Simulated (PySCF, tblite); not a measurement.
# C₁₃H₁₆O₂: NMR shifts, part 2 of 2

tblite 0.8.0 and PySCF 2.14.0. Atoms count from 0.

## (6) NMR shifts: GIAO PBE0/pcSseg-1 in chloroform

The job: settings as JSON, then the geometry in Å.

```
{"job": {"kind": "nmr", "xc": "PBE0", "basis": "pcSseg-1", "pop": false, "solvent": "chloroform"}, "charge": 0, "multiplicity": 1}
O     -0.325702     2.081748     0.341414
C     -0.656641     0.936120     0.154985
O      0.198765    -0.091081     0.133072
C      1.587198     0.197532     0.323414
C      2.227257    -1.034922     0.934656
C      3.731336    -0.841266     1.099371
C      4.394199    -0.462926    -0.221712
C      3.738162     0.770269    -0.834088
C      2.233772     0.578935    -0.999936
C     -2.062569     0.504204    -0.074741
C     -2.407232    -0.836420    -0.278886
C     -3.738258    -1.186052    -0.489594
C     -4.726369    -0.201300    -0.497060
C     -4.384182     1.136394    -0.293585
C     -3.055339     1.489378    -0.082954
H      1.663098     1.050856     1.017367
H      1.746498    -1.256607     1.900276
H      2.027653    -1.895669     0.272878
H      3.916435    -0.042954     1.840141
H      4.184113    -1.755935     1.513222
H      5.472494    -0.291943    -0.074311
H      4.306567    -1.308978    -0.926783
H      4.195306     1.012080    -1.806430
H      3.922685     1.642661    -0.182218
H      2.031149    -0.227134    -1.726660
H      1.761854     1.495509    -1.384498
H     -1.623389    -1.594741    -0.271557
H     -4.007699    -2.232582    -0.649227
H     -5.770389    -0.478081    -0.662852
H     -5.158811     1.906501    -0.299627
H     -2.756950     2.526865     0.079956
```

Method: GIAO PBE0/pcSseg-1 NMR shielding, non-relativistic, IEF-PCM chloroform.

What it wrote:

```text
start: PBE on a coarse grid of 24900 points
cycle   1  E = -654.1947813161  dE =  1.949e+00  |g| = 1.129e+00  |ddm| = 5.395e+00
cycle   2  E = -653.3919399794  dE =  8.028e-01  |g| = 2.273e+00  |ddm| = 3.375e+00
cycle   3  E = -654.3978082907  dE = -1.006e+00  |g| = 5.708e-01  |ddm| = 2.705e+00
cycle   4  E = -654.4615009818  dE = -6.369e-02  |g| = 1.554e-01  |ddm| = 5.904e-01
cycle   5  E = -654.4646953551  dE = -3.194e-03  |g| = 7.633e-02  |ddm| = 1.563e-01
cycle   6  E = -654.4658456303  dE = -1.150e-03  |g| = 2.063e-02  |ddm| = 8.316e-02
cycle   7  E = -654.4659329258  dE = -8.730e-05  |g| = 7.011e-03  |ddm| = 2.491e-02
final grid: 228775 points
cycle   8  E = -654.6703813396  dE = -8.801e-03  |g| = 6.936e-02  |ddm| = 4.973e-01
cycle   9  E = -654.6692816215  dE =  1.100e-03  |g| = 1.040e-01  |ddm| = 1.322e-01
cycle  10  E = -654.6713570469  dE = -2.075e-03  |g| = 1.354e-02  |ddm| = 8.991e-02
cycle  11  E = -654.6713851907  dE = -2.814e-05  |g| = 5.410e-03  |ddm| = 1.439e-02
cycle  12  E = -654.6713930047  dE = -7.814e-06  |g| = 1.540e-03  |ddm| = 4.977e-03
cycle  13  E = -654.6713919239  dE =  1.081e-06  |g| = 4.227e-04  |ddm| = 1.698e-03
cycle  14  E = -654.6713920580  dE = -1.341e-07  |g| = 1.533e-04  |ddm| = 4.927e-04
cycle  15  E = -654.6713906421  dE =  1.416e-06  |g| = 3.547e-05  |ddm| = 1.906e-04
converged SCF energy = -654.6713906421

GIAO shielding tensors (ppm)
atom      isotropic    diamagn.    paramagn.     s11        s22        s33       span
  0 O      -50.002     406.083    -456.085   -297.558   -187.766    335.319    632.877
  1 C       14.518     252.704    -238.186    -77.047     50.862     69.738    146.785
  2 O      104.900     409.021    -304.121    -57.925    169.281    203.344    261.269
  3 C      111.650     244.109    -132.459     77.513    107.546    149.893     72.380
  4 C      151.274     246.705     -95.430    143.776    149.821    160.227     16.451
  5 C      157.831     247.204     -89.373    152.752    155.049    165.693     12.941
  6 C      157.256     246.999     -89.743    153.452    157.302    161.014      7.562
  7 C      158.217     246.658     -88.441    152.302    155.394    166.954     14.652
  8 C      151.321     249.460     -98.139    138.503    154.485    160.974     22.471
  9 C       50.666     262.581    -211.915    -45.556     37.979    159.576    205.133
 10 C       48.927     250.486    -201.559    -55.153     23.822    178.110    233.263
 11 C       50.467     254.887    -204.420    -59.698     34.520    176.579    236.277
 12 C       44.419     253.892    -209.473    -68.322     25.227    176.353    244.675
 13 C       50.303     254.008    -203.705    -59.138     33.350    176.697    235.836
 14 C       47.596     243.879    -196.283    -62.714     25.693    179.809    242.523
 15 H       26.554      35.097      -8.543     22.575     27.009     30.078      7.503
 16 H       29.355      32.479      -3.124     24.543     28.613     34.908     10.365
 17 H       29.728      32.852      -3.124     25.473     29.154     34.556      9.083
 18 H       29.868      29.313       0.555     26.008     27.876     35.721      9.713
 19 H       29.464      27.219       2.245     24.220     27.253     36.918     12.698
 20 H       29.683      24.811       4.872     24.849     27.131     37.070     12.221
 21 H       30.121      28.111       2.010     26.672     27.591     36.099      9.427
 22 H       29.554      27.474       2.080     24.252     27.452     36.959     12.708
 23 H       29.887      29.478       0.409     25.484     28.391     35.786     10.302
 24 H       30.143      33.476      -3.333     26.267     29.795     34.367      8.100
 25 H       29.133      33.653      -4.521     23.608     29.825     33.966     10.358
 26 H       22.890      34.990     -12.101     17.561     21.979     29.128     11.567
 27 H       23.525      29.981      -6.456     19.730     23.940     26.906      7.176
 28 H       23.400      26.380      -2.980     20.045     23.957     26.198      6.153
 29 H       23.478      26.824      -3.346     19.733     24.222     26.479      6.746
 30 H       22.790      32.358      -9.569     18.227     22.059     28.083      9.855
```

It took 17 s on 2 threads of Arm Neoverse V2, shared host; peak memory 1.2 GiB.

## (7) Results

What follows sums up all 2 parts.

```
                                                               quantity                                                           value
                                                            point group                                                              C1
                                   rotational constants (main isotopes)                                            1.80, 0.26, 0.25 GHz
13C shifts against TMS (PBE0/pcSseg-2, means over atoms taken as alike)   172.9, 142.5, 140.7, 140.3, 137.1, 75.2, 35.2, 29.2, 28.3 ppm
 1H shifts against TMS (PBE0/pcSseg-2, means over atoms taken as alike)  8.56, 7.74, 7.65, 4.90, 2.09, 1.79, 1.65, 1.40, 1.28, 1.15 ppm
                                 17O shifts against H2O (PBE0/pcSseg-2)                                                393.7, 224.6 ppm
```

**Reading.** Relaxing lowered the energy by 0.061 eV in 5 steps; the close pair that moved most is C12–H28, from 1.080 to 1.093 Å (PBE0/def2-SVP). C1 (ester carbonyl carbon) lies farthest downfield among carbon, at 172.9 ppm; it is a carbonyl in resonance with an O or N lone pair, the region of acids, esters and amides. At PBE0/pcSseg-2: The largest span, 669 ppm, is at O0, where the paramagnetic term is -471 ppm. NICS(1)zz of -28 ppm above the planar ring from C9 marks a diatropic (aromatic) ring current.
